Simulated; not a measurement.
# C₂H₄OSi with the probe HF: a probe moved round a molecule

Aim: map the energy of C₂H₄OSi (SMILES O=C=C[SiH3]) with the probe HF over two coordinates, and find its wells, ridges and stiffness.

Method: RKS PBE0-D4/def2-SVPD; program: unnamed code.

## (1) Starting geometry

SMILES `O=C=C[SiH3]`, 8 atoms, charge 0, spin multiplicity 1.

Atoms are counted from 1 here; the program's logs count them from 0.

Bond lengths: O1–C2 1.175 Å, C2–C3 1.324 Å, C3–Si4 1.872 Å, C3–H5 1.101 Å, Si4–H6 1.503 Å, Si4–H7 1.503 Å, Si4–H8 1.500 Å. Angles: O1–C2–C3 178.3°, C2–C3–Si4 120.9°, C2–C3–H5 117.3°, Si4–C3–H5 121.8°, C3–Si4–H6 110.6°, C3–Si4–H7 110.3°, C3–Si4–H8 108.1°, H6–Si4–H7 108.2°, H6–Si4–H8 109.7°, H7–Si4–H8 109.9°.

Coordinates:

```
O     1.4635   -1.2583    2.0040
C     1.1977   -0.6284    1.0482
C     0.8606    0.0735   -0.0224
Si   -0.9350    0.2813   -0.5094
H     1.6766    0.5282   -0.6049
H    -1.3253    1.7331   -0.4878
H    -1.1624   -0.2465   -1.8983
H    -1.7756   -0.4829    0.4706
```

This geometry comes from a loose relaxation at PBE in a small basis, which is not shown.

## (2) The minimum at this level

Contents of input.yaml:

```yaml
crystal:
  periodic: [false, false, false]
  atoms:
    - { symbol: O, position_ang: [1.463453, -1.258315, 2.003969] }
    - { symbol: C, position_ang: [1.197676, -0.62838, 1.048228] }
    - { symbol: C, position_ang: [0.860609, 0.073489, -0.022394] }
    - { symbol: Si, position_ang: [-0.935007, 0.281287, -0.509357] }
    - { symbol: H, position_ang: [1.676613, 0.528222, -0.604943] }
    - { symbol: H, position_ang: [-1.325304, 1.73307, -0.487816] }
    - { symbol: H, position_ang: [-1.16245, -0.246468, -1.898325] }
    - { symbol: H, position_ang: [-1.775579, -0.482895, 0.470628] }
basis:
  gaussian: { orbitals: def2-SVPD }
hamiltonian:
  xc: pbe0
  dispersion: d4
output:
  forces: true
relax:
  f_tol: 0.003
  max_steps: 120
```

Started as:

```console
> dft run input.yaml --threads 1 --pin off --max-ram 2560MiB --backend cpu --events-out ev --progress --plain --runs-dir out
```

Standard output (excerpt; [...] marks lines left out):

```text
Warning: RAYON_NUM_THREADS=1 ignored (pool sized by the plan → 1); use --threads N
[...]
Functional definition: PBE0
[...]
1024 factors; their error is unknown
[...]
mean field -12049.47548059 eV, -442.8100564839 hartree, gradient 6.1e-5 eV, S^2 0.000000; 0 other end points of the search recorded, 0 dependent functions left out
[...]
reference -12049.47551749 eV, -442.8100578398 hartree; 19, 19 occupied and 100, 100 virtual orbitals, 1024 factors
relax step   1: F+E_penalty+E_count = -12049.59371812 eV  Δ(F+E_penalty+E_count) = +0.000e0 eV  max|allowed force component| = 1.274e0 eV/Å  Δτ_max = 0.0000 Å  (26 SCF iters, accepted)
[...]
relax step   7: F+E_penalty+E_count = -12049.61378853 eV  Δ(F+E_penalty+E_count) = -6.584e-6 eV  max|allowed force component| = 5.619e-3 eV/Å  Δτ_max = 0.0043 Å  (34 SCF iters, accepted)
[...]
relax step   8: F+E_penalty+E_count = -12049.61378993 eV  Δ(F+E_penalty+E_count) = -1.403e-6 eV  max|allowed force component| = 2.504e-3 eV/Å  Δτ_max = 0.0019 Å  (34 SCF iters, accepted)
1024 factors; their error is unknown
mean field -12049.49506344 eV, -442.8107761405 hartree, gradient 2.6e-5 eV, S^2 0.000000; 1 other end points of the search recorded, 0 dependent functions left out
[...]
reference -12049.49510022 eV, -442.8107774919 hartree; 19, 19 occupied and 100, 100 virtual orbitals, 1024 factors
Total energy: -12049.61382670 eV, -442.8151406097 hartree
Atom 0 at     1.454806    -1.259909     1.974964 Å, force    -0.001384    -0.000213     0.000046 eV/Å
Atom 1 at     1.190223    -0.628966     1.038191 Å, force     0.002504     0.000409    -0.000290 eV/Å
Atom 2 at     0.855161     0.079381    -0.017801 Å, force    -0.000324    -0.000096     0.000338 eV/Å
Atom 3 at    -0.929012     0.279980    -0.507142 Å, force    -0.000109     0.000831    -0.001086 eV/Å
Atom 4 at     1.671775     0.536596    -0.582850 Å, force    -0.000685    -0.000293     0.000335 eV/Å
Atom 5 at    -1.316859     1.721964    -0.499458 Å, force    -0.000032     0.000127     0.000469 eV/Å
Atom 6 at    -1.160830    -0.259710    -1.880015 Å, force    -0.000149    -0.000613     0.000132 eV/Å
Atom 7 at    -1.765254    -0.469325     0.474101 Å, force     0.000179    -0.000151     0.000057 eV/Å
Dipole moment:     0.012485     0.168441    -0.240696 e Å
```

Wall time 31 s (1 thread of Arm Neoverse V2, shared host); peak memory 0.21 GiB.

The steps of the relaxation:

```csv
step,energy from step 1 (eV),largest force component (eV/Å)
1,0.0000,1.2737
2,-0.0194,0.0877
3,-0.0200,0.0356
4,-0.0200,0.0100
5,-0.0201,0.0091
6,-0.0201,0.0071
7,-0.0201,0.0056
8,-0.0201,0.0025
```

Distances of close pairs at the start and the end, largest changes first:

```csv
bond,before (Å),after (Å),change (Å)
O1–C2,1.175,1.160,-0.015
C3–Si4,1.872,1.861,-0.011
Si4–H6,1.503,1.493,-0.010
Si4–H7,1.503,1.493,-0.010
Si4–H8,1.500,1.491,-0.009
C2–C3,1.324,1.315,-0.009
C3–H5,1.101,1.093,-0.008
```

## (3) Reference run: HF, relaxed

Contents of input.yaml:

```yaml
crystal:
  periodic: [false, false, false]
  atoms:
    - { symbol: H, position_ang: [0.0, 0.0, 0.038757] }
    - { symbol: F, position_ang: [0.0, 0.0, 0.971243] }
basis:
  gaussian: { orbitals: def2-SVPD }
hamiltonian:
  xc: pbe0
  dispersion: d4
output:
  forces: true
relax:
  f_tol: 0.003
  max_steps: 120
```

Started as:

```console
> dft run input.yaml --threads 1 --pin off --max-ram 2560MiB --backend cpu --events-out ev --progress --plain --runs-dir out
```

Standard output (excerpt; [...] marks lines left out):

```text
Warning: RAYON_NUM_THREADS=1 ignored (pool sized by the plan → 1); use --threads N
[...]
[... 1 set-up line as earlier in the session ...]
[...]
249 factors; their error is unknown
[...]
mean field -2728.72031238 eV, -100.2786218868 hartree, gradient 6.5e-5 eV, S^2 0.000000; 0 other end points of the search recorded, 0 dependent functions left out
[...]
reference -2728.72033281 eV, -100.2786226377 hartree; 5, 5 occupied and 26, 26 virtual orbitals, 249 factors
relax step   1: F+E_penalty+E_count = -2728.72182975 eV  Δ(F+E_penalty+E_count) = +0.000e0 eV  max|allowed force component| = 7.118e-1 eV/Å  Δτ_max = 0.0000 Å  (20 SCF iters, accepted)
[...]
relax step   3: F+E_penalty+E_count = -2728.72627014 eV  Δ(F+E_penalty+E_count) = -1.988e-4 eV  max|allowed force component| = 5.178e-3 eV/Å  Δτ_max = 0.0013 Å  (26 SCF iters, accepted)
[...]
relax step   4: F+E_penalty+E_count = -2728.72627035 eV  Δ(F+E_penalty+E_count) = -2.057e-7 eV  max|allowed force component| = 1.372e-3 eV/Å  Δτ_max = 0.0001 Å  (15 SCF iters, accepted)
249 factors; their error is unknown
mean field -2728.72475700 eV, -100.2787852237 hartree, gradient 3.5e-5 eV, S^2 0.000000; 1 other end points of the search recorded, 0 dependent functions left out
[...]
reference -2728.72477743 eV, -100.2787859746 hartree; 5, 5 occupied and 26, 26 virtual orbitals, 249 factors
Total energy: -2728.72629078 eV, -100.2788415891 hartree
Atom 0 at     0.000000     0.000000     0.044890 Å, force    -0.000000     0.000000     0.001370 eV/Å
Atom 1 at    -0.000000    -0.000000     0.965110 Å, force     0.000000     0.000000    -0.001370 eV/Å
Dipole moment:    -0.000000    -0.000000    -0.382161 e Å
```

Wall time 0.75 s (1 thread of Arm Neoverse V2, shared host); peak memory 0.08 GiB.

The steps of the relaxation:

```csv
step,energy from step 1 (eV),largest force component (eV/Å)
1,0.0000,0.7118
2,-0.0042,0.1544
3,-0.0044,0.0052
4,-0.0044,0.0014
```

The bond:

```csv
bond,before (Å),after (Å),change (Å)
H1–F2,0.932,0.920,-0.012
```

## (4) Setting up the map

The probe is moved over a plane parallel to the molecule's main plane, 3.31 Å above it (x and y are the axes of that plane, centred on the molecule).

The axes are (1) x of the probe's H atom: 11 values from −3.95 Å; (2) y of the probe's H atom: 9 values from −3.16 Å.

Nothing else is relaxed (molecule and probe rigid, the probe upright with H nearest the plane). Energies count from molecule and probe far apart, each relaxed in its own basis (no counterpoise correction). Points are written as (first, second).

The probe HF moves over a plane: parallel to the molecule's main plane, 3.31 Å above it. The molecule is turned into the frame of its main axes, as the inputs below show.

Below, 3 of the grid's runs; all are launched alike.

## (5) Grid point (2.37 Å, 0.00 Å)

Contents of input.yaml:

```yaml
crystal:
  periodic: [false, false, false]
  atoms:
    - { symbol: O, position_ang: [-1.769576, -0.358318, 1.0e-06] }
    - { symbol: C, position_ang: [-0.718432, 0.132327, -2.0e-06] }
    - { symbol: C, position_ang: [0.488016, 0.655419, 1.0e-06] }
    - { symbol: Si, position_ang: [1.999992, -0.429429, 0.0] }
    - { symbol: H, position_ang: [0.551027, 1.746847, -0.000115] }
    - { symbol: H, position_ang: [2.834194, -0.167818, -1.210565] }
    - { symbol: H, position_ang: [2.835069, -0.166287, 1.209623] }
    - { symbol: H, position_ang: [1.549797, -1.85102, 0.000954] }
    - { symbol: H, position_ang: [2.37, 0.0, 3.31] }
    - { symbol: F, position_ang: [2.37, 0.0, 4.230219] }
basis:
  gaussian: { orbitals: def2-SVPD }
hamiltonian:
  xc: pbe0
  dispersion: d4
output:
  forces: true
```

Started as:

```console
> dft run input.yaml --threads 1 --pin off --max-ram 2560MiB --backend cpu --events-out ev --progress --plain --runs-dir out
```

Standard output (excerpt; [...] marks lines left out):

```text
Warning: RAYON_NUM_THREADS=1 ignored (pool sized by the plan → 1); use --threads N
[...]
[... 1 set-up line as earlier in the session ...]
[...]
1273 factors; their error is unknown
[...]
mean field -14778.28066275 eV, -543.0917972778 hartree, gradient 3.1e-5 eV, S^2 0.000000; 0 other end points of the search recorded, 0 dependent functions left out
[...]
reference -14778.28070747 eV, -543.0917989210 hartree; 24, 24 occupied and 126, 126 virtual orbitals, 1273 factors
Total energy: -14778.41287420 eV, -543.0966559589 hartree
Atom 0 at    -1.769576    -0.358318     0.000001 Å, force     0.137179     0.066453    -0.009279 eV/Å
Atom 1 at    -0.718432     0.132327    -0.000002 Å, force    -0.203982    -0.103044     0.020504 eV/Å
Atom 2 at     0.488016     0.655419     0.000001 Å, force     0.146149     0.006683     0.049977 eV/Å
Atom 3 at     1.999992    -0.429429     0.000000 Å, force    -0.206643    -0.016769    -0.216589 eV/Å
Atom 4 at     0.551027     1.746847    -0.000115 Å, force    -0.004890     0.005055    -0.009910 eV/Å
Atom 5 at     2.834194    -0.167818    -1.210565 Å, force     0.041193     0.011975     0.074322 eV/Å
Atom 6 at     2.835069    -0.166287     1.209623 Å, force     0.049903     0.019256     0.115735 eV/Å
Atom 7 at     1.549797    -1.851020     0.000954 Å, force     0.029567     0.014882     0.042967 eV/Å
Atom 8 at     2.370000     0.000000     3.310000 Å, force     0.029332    -0.014584    -0.151357 eV/Å
Atom 9 at     2.370000     0.000000     4.230219 Å, force    -0.017809     0.010095     0.083629 eV/Å
Dipole moment:     0.172474     0.178127    -0.484361 e Å
```

Run time: 5.4 s. Hardware: 1 thread of Arm Neoverse V2, shared host; peak memory 0.31 GiB.

That is −7.0 kJ/mol from the zero.

## (6) Point (0.79 Å, −2.37 Å)

Changes to input.yaml since step 5:

```diff
@@ -11,4 +11,4 @@
     - { symbol: H, position_ang: [1.549797, -1.85102, 0.000954] }
-    - { symbol: H, position_ang: [2.37, 0.0, 3.31] }
-    - { symbol: F, position_ang: [2.37, 0.0, 4.230219] }
+    - { symbol: H, position_ang: [0.79, -2.37, 3.31] }
+    - { symbol: F, position_ang: [0.79, -2.37, 4.230219] }
 basis:
```

Started as:

```console
> dft run input.yaml --threads 1 --pin off --max-ram 2560MiB --backend cpu --events-out ev --progress --plain --runs-dir out
```

Standard output (excerpt; [...] marks lines left out):

```text
Warning: RAYON_NUM_THREADS=1 ignored (pool sized by the plan → 1); use --threads N
[...]
[... 1 set-up line as earlier in the session ...]
[...]
1273 factors; their error is unknown
[...]
mean field -14778.22889547 eV, -543.0898948651 hartree, gradient 2.6e-5 eV, S^2 0.000000; 0 other end points of the search recorded, 0 dependent functions left out
[...]
reference -14778.22894078 eV, -543.0898965304 hartree; 24, 24 occupied and 126, 126 virtual orbitals, 1273 factors
Total energy: -14778.35593021 eV, -543.0945633059 hartree
Atom 0 at    -1.769576    -0.358318     0.000001 Å, force     0.026432    -0.003828     0.004686 eV/Å
Atom 1 at    -0.718432     0.132327    -0.000002 Å, force    -0.043925     0.003863    -0.013229 eV/Å
Atom 2 at     0.488016     0.655419     0.000001 Å, force     0.015767    -0.034550     0.018468 eV/Å
Atom 3 at     1.999992    -0.429429     0.000000 Å, force     0.024850     0.104581    -0.047836 eV/Å
Atom 4 at     0.551027     1.746847    -0.000115 Å, force     0.004965    -0.000043     0.007277 eV/Å
Atom 5 at     2.834194    -0.167818    -1.210565 Å, force    -0.003677    -0.025456     0.010153 eV/Å
Atom 6 at     2.835069    -0.166287     1.209623 Å, force    -0.007589    -0.019010     0.014879 eV/Å
Atom 7 at     1.549797    -1.851020     0.000954 Å, force    -0.019963    -0.033697     0.021976 eV/Å
Atom 8 at     0.790000    -2.370000     3.310000 Å, force    -0.002292     0.006896    -0.008532 eV/Å
Atom 9 at     0.790000    -2.370000     4.230219 Å, force     0.005432     0.001244    -0.007842 eV/Å
Dipole moment:     0.227984     0.225852    -0.409489 e Å
```

Run time: 6.4 s. Hardware: 1 thread of Arm Neoverse V2, shared host; peak memory 0.31 GiB.

That is −1.5 kJ/mol from the zero.

## (7) Point (−2.37 Å, 3.16 Å)

Changes to input.yaml since step 6:

```diff
@@ -11,4 +11,4 @@
     - { symbol: H, position_ang: [1.549797, -1.85102, 0.000954] }
-    - { symbol: H, position_ang: [0.79, -2.37, 3.31] }
-    - { symbol: F, position_ang: [0.79, -2.37, 4.230219] }
+    - { symbol: H, position_ang: [-2.37, 3.16, 3.31] }
+    - { symbol: F, position_ang: [-2.37, 3.16, 4.230219] }
 basis:
```

Started as:

```console
> dft run input.yaml --threads 1 --pin off --max-ram 2560MiB --backend cpu --events-out ev --progress --plain --runs-dir out
```

Standard output (excerpt; [...] marks lines left out):

```text
Warning: RAYON_NUM_THREADS=1 ignored (pool sized by the plan → 1); use --threads N
[...]
[... 1 set-up line as earlier in the session ...]
[...]
1273 factors; their error is unknown
[...]
mean field -14778.21571159 eV, -543.0894103666 hartree, gradient 6.7e-5 eV, S^2 0.000000; 0 other end points of the search recorded, 0 dependent functions left out
[...]
reference -14778.21576046 eV, -543.0894121626 hartree; 24, 24 occupied and 126, 126 virtual orbitals, 1273 factors
Total energy: -14778.33699905 eV, -543.0938675984 hartree
Atom 0 at    -1.769576    -0.358318     0.000001 Å, force    -0.027039     0.002299     0.005479 eV/Å
Atom 1 at    -0.718432     0.132327    -0.000002 Å, force     0.036705    -0.000306    -0.011376 eV/Å
Atom 2 at     0.488016     0.655419     0.000001 Å, force    -0.038505     0.019115     0.011331 eV/Å
Atom 3 at     1.999992    -0.429429     0.000000 Å, force     0.044639    -0.027316     0.009610 eV/Å
Atom 4 at     0.551027     1.746847    -0.000115 Å, force     0.010516    -0.001613    -0.011466 eV/Å
Atom 5 at     2.834194    -0.167818    -1.210565 Å, force    -0.009643     0.004540    -0.000985 eV/Å
Atom 6 at     2.835069    -0.166287     1.209623 Å, force    -0.008720     0.003475    -0.002520 eV/Å
Atom 7 at     1.549797    -1.851020     0.000954 Å, force    -0.006090     0.006079    -0.001157 eV/Å
Atom 8 at    -2.370000     3.160000     3.310000 Å, force    -0.010186    -0.014966     0.008859 eV/Å
Atom 9 at    -2.370000     3.160000     4.230219 Å, force     0.008323     0.008694    -0.007775 eV/Å
Dipole moment:     0.240211     0.176032    -0.384607 e Å
```

Run time: 5.1 s. Hardware: 1 thread of Arm Neoverse V2, shared host; peak memory 0.3 GiB.

That is 0.30 kJ/mol from the zero.

## (8) All points together

99 points were computed. Energies in kJ/mol, from molecule and probe far apart, each relaxed in its own basis (no counterpoise correction):

```tsv
y of the probe's H atom (Å) ↓, x of the probe's H atom (Å) →	−3.95	−3.16	−2.37	−1.58	−0.79	0.00	0.79	1.58	2.37	3.16	3.95
3.16	0.0	0.1	0.3	0.4	0.3	0.2	0.2	0.4	0.5	0.5	0.5
2.37	−0.4	−0.4	−0.4	−0.5	−1.1	−1.7	−1.8	−1.2	−0.7	−0.4	−0.2
1.58	−1.1	−1.3	−1.5	−1.9	−3.0	−4.4	−4.6	−3.7	−2.9	−2.3	−1.5
0.79	−2.0	−2.6	−3.0	−3.3	−4.5	−6.3	−6.6	−5.8	−5.5	−4.8	−3.3
0.00	−2.7	−3.7	−4.3	−4.2	−4.6	−5.7	−6.0	−6.0	−7.0	−6.8	−4.5
−0.79	−3.0	−4.1	−4.7	−4.3	−3.7	−3.7	−3.9	−4.6	−5.9	−5.8	−3.9
−1.58	−2.7	−3.5	−3.9	−3.5	−2.6	−2.2	−2.3	−2.9	−3.7	−3.5	−2.4
−2.37	−2.0	−2.5	−2.7	−2.4	−1.8	−1.4	−1.5	−1.8	−2.0	−1.7	−1.1
−3.16	−1.4	−1.6	−1.7	−1.5	−1.2	−1.0	−1.0	−1.0	−0.9	−0.7	−0.4
```

On the same grid, largest force on an atom (eV/Å):

| y of the probe's H atom (Å) ↓, x of the probe's H atom (Å) → | −3.95 | −3.16 | −2.37 | −1.58 | −0.79 | 0.00 | 0.79 | 1.58 | 2.37 | 3.16 | 3.95 |
| --- | --- | --- | --- | --- | --- | --- | --- | --- | --- | --- | --- |
| 3.16 | 0.06 | 0.06 | 0.05 | 0.06 | 0.07 | 0.11 | 0.13 | 0.12 | 0.10 | 0.08 | 0.06 |
| 2.37 | 0.09 | 0.10 | 0.07 | 0.09 | 0.10 | 0.17 | 0.20 | 0.18 | 0.14 | 0.11 | 0.08 |
| 1.58 | 0.13 | 0.15 | 0.14 | 0.11 | 0.13 | 0.22 | 0.26 | 0.24 | 0.19 | 0.14 | 0.12 |
| 0.79 | 0.17 | 0.21 | 0.22 | 0.14 | 0.15 | 0.22 | 0.30 | 0.27 | 0.22 | 0.22 | 0.17 |
| 0.00 | 0.19 | 0.25 | 0.28 | 0.22 | 0.14 | 0.17 | 0.26 | 0.26 | 0.30 | 0.28 | 0.21 |
| −0.79 | 0.19 | 0.25 | 0.30 | 0.26 | 0.13 | 0.13 | 0.17 | 0.22 | 0.29 | 0.28 | 0.20 |
| −1.58 | 0.16 | 0.22 | 0.25 | 0.23 | 0.14 | 0.10 | 0.13 | 0.18 | 0.21 | 0.21 | 0.16 |
| −2.37 | 0.13 | 0.17 | 0.19 | 0.18 | 0.12 | 0.09 | 0.12 | 0.14 | 0.15 | 0.14 | 0.11 |
| −3.16 | 0.10 | 0.12 | 0.13 | 0.12 | 0.09 | 0.07 | 0.10 | 0.11 | 0.11 | 0.10 | 0.08 |


## (9) Outcome

| quantity | value |
| --- | --- |
| lowest point | (2.37 Å, 0.00 Å), −7.0 kJ/mol |
| highest computed point | (2.37 Å, 3.16 Å), 7.6 kJ/mol above the lowest |
| largest force on an atom (eV/Å) | 0.05 at (−2.37 Å, 3.16 Å) to 0.30 at (2.37 Å, 0.00 Å); 0.30 at the lowest point |
| time for the whole task | 11 min on 1 thread, shared host |

**Reading.** The lowest computed point is at (2.37 Å, 0.00 Å), −7.0 kJ/mol from molecule and probe far apart, each relaxed in its own basis (no counterpoise correction). The grid is coarse, so the lowest point of the scanned range may lie between grid points; coordinates that were held can hide deeper minima. Higher local minima lie near (0.79 Å, 0.79 Å) (0.41 kJ/mol above the lowest at that grid point); (−2.37 Å, −0.79 Å) (2.3 kJ/mol above the lowest at that grid point). The highest computed point, (2.37 Å, 3.16 Å), lies 7.6 kJ/mol above the lowest. On the interpolated surface the easiest way out of the lowest well to the well at (0.79 Å, 0.79 Å) passes a barrier of about 0.96 kJ/mol. Near the minimum the curvatures are about 0.032 and 0.06 eV/Å² along the soft and the stiff direction. No counterpoise correction was made, so wells between separate parts tend to come out somewhat too deep.
